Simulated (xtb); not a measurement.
# CH8AsSSi2 (SMILES [CH2]S[SiH]([SiH3])[AsH2]): GFN0-xTB

What is the energy change on altering one bond length of CH8AsSSi2 at GFN0-xTB? 

Program for the calculation: xtb 6.7.1.

19 further runs of the same task are left out: 19 set aside as unsound or not needed.

**1. Starting point**

CH8AsSSi2: 13 atoms, total charge 0, spin state doublet. SMILES: `[CH2]S[SiH]([SiH3])[AsH2]`. Geometry: a GFN2-xTB relaxation, a rough one for these elements and not checked as a minimum. This is one conformer, not always the lowest.

Bond lengths: C1–S2 1.697 Å, S2–Si3 2.194 Å, Si3–Si4 2.347 Å, Si3–As5 2.343 Å, C1–H6 1.073 Å, C1–H7 1.072 Å, Si3–H8 1.481 Å, Si4–H9 1.465 Å, Si4–H10 1.468 Å, Si4–H11 1.466 Å, As5–H12 1.505 Å, As5–H13 1.501 Å. Some angles: C1–S2–Si3 99.5°, S2–Si3–Si4 108.2°, S2–Si3–As5 105.9°, Si4–Si3–As5 121.4°, S2–C1–H6 119.4°, S2–C1–H7 116.1°, S2–Si3–H8 101.2°, Si4–Si3–H8 110.9°, As5–Si3–H8 107.2°, Si3–Si4–H9 112.1°.

**2. Energy and gradient at GFN0-xTB**

Input file mol.coord:

```
$coord
     -4.055616825104      1.645157769577     -2.138376288104  c
     -3.398029928257      1.924837236021      0.987192927505  s
     -0.349089107002     -0.868215770698      1.297467059907  si
      2.464013893900     -0.226408086991     -2.071820133995  si
      1.014556161789     -0.712766899686      5.506794207988  as
     -3.765713940326     -0.136192561802     -3.061280732849  h
     -5.411854367487      2.950675062774     -2.884213394971  h
     -1.765136481229     -3.260193304727      0.975060885784  h
      2.458533688138      2.398478191898     -2.949919172325  h
      5.023099909129     -0.849583071109     -1.200845363155  h
      1.917202742478     -1.843087683870     -4.253187691434  h
      3.124586558024     -2.493115676219      4.823752700242  h
      2.743428798687      1.470395897571      4.969356098145  h
$end
```

Started as:

```console
$ xtb mol.coord --chrg 0 -u 1 --grad --json --gfn0 --parallel 1 > xtb.out 2> xtb.err
```

Standard output:

```text
* xtb version 6.7.1
[...]
[WARNING] Please study the warnings concerning your input carefully
-1- prog_main_parseArguments: The use of '--gfn0' is discouraged, please use '--gfn 0' next time
########################################################################
[...]
          :  # basis functions                  60          :
[...]
          :  # electrons                        31          :
[...]
 Zeroth order Hamiltonian       ...        0 min,  0.001 sec (  8.821%)
[...]
         ::                     SUMMARY                     ::
         :::::::::::::::::::::::::::::::::::::::::::::::::::::
         :: total energy             -15.876212482845 Eh    ::
         :: gradient norm              0.033168724601 Eh/a0 ::
         :: HOMO-LUMO gap              2.057832076637 eV    ::
         ::.................................................::
         :: H0 energy                -15.947827374428 Eh    ::
         :: repulsion energy           0.137861469300 Eh    ::
         :: electrostat energy        -0.061587867707 Eh    ::
         :: -> Gsolv                   0.000000000000 Eh    ::
         ::    -> Gsasa                0.000000000000 Eh    ::
         ::    -> Gshift               0.000000000000 Eh    ::
         :: dispersion energy         -0.004658710009 Eh    ::
         :: short-range corr.          0.000000000000 Eh    ::
         :: add. restraining           0.000000000000 Eh    ::
         :: total charge               0.000000000000 e     ::
         :::::::::::::::::::::::::::::::::::::::::::::::::::::
[...]
        16        1.0000           -0.3414441              -9.2912 (HOMO)
        17                         -0.2658202              -7.2333 (LUMO)
[...]
     #   Z          covCN         q      C6AA      α(0)
     1   6 c        2.831    -0.419    42.666    10.670
     2  16 s        1.849    -0.082   141.861    20.082
     3  14 si       3.640     0.337   143.483    22.172
     4  14 si       3.683     0.382   141.580    22.001
     5  33 as       2.870    -0.119   240.528    28.181
     6   1 h        0.926     0.140     1.462     1.891
     7   1 h        0.927     0.170     1.266     1.759
     8   1 h        0.913    -0.100     5.581     3.695
     9   1 h        0.918    -0.102     5.622     3.708
    10   1 h        0.917    -0.117     6.211     3.898
    11   1 h        0.918    -0.110     5.930     3.809
    12   1 h        0.971     0.008     2.908     2.665
    13   1 h        0.972     0.012     2.843     2.635
[...]
          | TOTAL ENERGY              -15.876212482845 Eh   |
          | GRADIENT NORM               0.033168724601 Eh/α |
          | HOMO-LUMO GAP               2.057832076637 eV   |
           -------------------------------------------------
[...]
```

Standard error:

```text
normal termination of xtb
```

It took 0.05 s on 1 thread of Intel Xeon Platinum 8259CL at 2.50GHz (Skylake/Cascade Lake), shared host.

**3. The distorted shape**

Input file in.coord:

```
$coord angs
    -2.1921660     1.1533910    -0.9850580  C
    -1.8441860     1.3013910     0.6689220  S
    -0.2307560    -0.1766290     0.8331120  Si
     1.2578740     0.1630010    -0.9498380  Si
     0.4908540    -0.0943690     3.0605920  As
    -1.9927300    -0.0720700    -1.6199600  H
    -2.9098560     1.8442410    -1.3797380  H
    -0.9800960    -1.4424090     0.6625020  H
     1.2549740     1.5520310    -1.4145080  H
     2.6120840    -0.1667690    -0.4889380  H
     0.9685140    -0.6925090    -2.1041680  H
     1.6074340    -1.0364890     2.6991420  H
     1.4057340     1.0609110     2.7761920  H
$end
```

Started as:

```console
$ xtb in.coord --json --grad -u 1 --gfn 0 --parallel 1 > xtb.out
```

Standard output:

```text
* xtb version 6.7.1
[...]
          :  # basis functions                  60          :
[...]
          :  # electrons                        31          :
[...]
 Zeroth order Hamiltonian       ...        0 min,  0.001 sec (  8.936%)
[...]
         ::                     SUMMARY                     ::
         :::::::::::::::::::::::::::::::::::::::::::::::::::::
         :: total energy             -15.846837720966 Eh    ::
         :: gradient norm              0.094575575477 Eh/a0 ::
         :: HOMO-LUMO gap              1.901840348522 eV    ::
         ::.................................................::
         :: H0 energy                -15.898004756213 Eh    ::
         :: repulsion energy           0.117838911224 Eh    ::
         :: electrostat energy        -0.061938727451 Eh    ::
         :: -> Gsolv                   0.000000000000 Eh    ::
         ::    -> Gsasa                0.000000000000 Eh    ::
         ::    -> Gshift               0.000000000000 Eh    ::
         :: dispersion energy         -0.004733148526 Eh    ::
         :: short-range corr.          0.000000000000 Eh    ::
         :: add. restraining           0.000000000000 Eh    ::
         :: total charge              -0.000000000000 e     ::
         :::::::::::::::::::::::::::::::::::::::::::::::::::::
[...]
        16        1.0000           -0.3414993              -9.2927 (HOMO)
        17                         -0.2716080              -7.3908 (LUMO)
[...]
     #   Z          covCN         q      C6AA      α(0)
     1   6 C        2.458    -0.378    41.490    10.482
     2  16 S        1.849    -0.080   141.780    20.076
     3  14 Si       3.640     0.339   143.416    22.166
     4  14 Si       3.683     0.383   141.538    21.998
     5  33 As       2.870    -0.119   240.519    28.180
     6   1 H        0.553     0.085     2.573     2.673
     7   1 H        0.927     0.171     1.259     1.755
     8   1 H        0.913    -0.098     5.487     3.664
     9   1 H        0.918    -0.100     5.576     3.693
    10   1 H        0.917    -0.117     6.196     3.893
    11   1 H        0.918    -0.108     5.845     3.781
    12   1 H        0.971     0.009     2.899     2.661
    13   1 H        0.972     0.013     2.836     2.632
[...]
          | TOTAL ENERGY              -15.846837720966 Eh   |
          | GRADIENT NORM               0.094575575477 Eh/α |
          | HOMO-LUMO GAP               1.901840348522 eV   |
           -------------------------------------------------
[...]
```

Standard error:

```text
normal termination of xtb
```

Wall time 0.042 s (1 thread of Intel Xeon Platinum 8259CL at 2.50GHz (Skylake/Cascade Lake), shared host).

**4. Results**

At GFN0-xTB:

| quantity | value |
| --- | --- |
| first shape: total energy | -15.87621 Eh |
| first shape: dipole moment | 1.69 D |
| first shape: HOMO energy (partly filled) | -9.29 eV |
| first shape: LUMO energy | -7.23 eV |
| first shape: dispersion energy | -12.23 kJ/mol |
| first shape: largest force on an atom | 0.838 eV/Å |
| first shape: mean polarisability (D4 model) | 127.2 bohr³ |
| distorted shape: total energy | -15.84684 Eh |
| distorted shape: dipole moment | 1.56 D |
| distorted shape: HOMO energy (partly filled) | -9.29 eV |
| distorted shape: LUMO energy | -7.39 eV |
| distorted shape: dispersion energy | -12.43 kJ/mol |
| distorted shape: largest force on an atom | 3.448 eV/Å |
| distorted shape: mean polarisability (D4 model) | 127.7 bohr³ |
| energy change with the C1–H6 bond stretched from 1.073 to 1.394 Å | 0.799 eV |

What this shows: With the C1–H6 bond stretched from 1.073 to 1.394 Å the energy rises by 0.80 eV (18.4 kcal/mol). The first shape isn't relaxed at this level, so the change isn't measured from a minimum. The largest force (first shape) is 0.84 eV/Å: the shape isn't a stationary point for this species at this level.
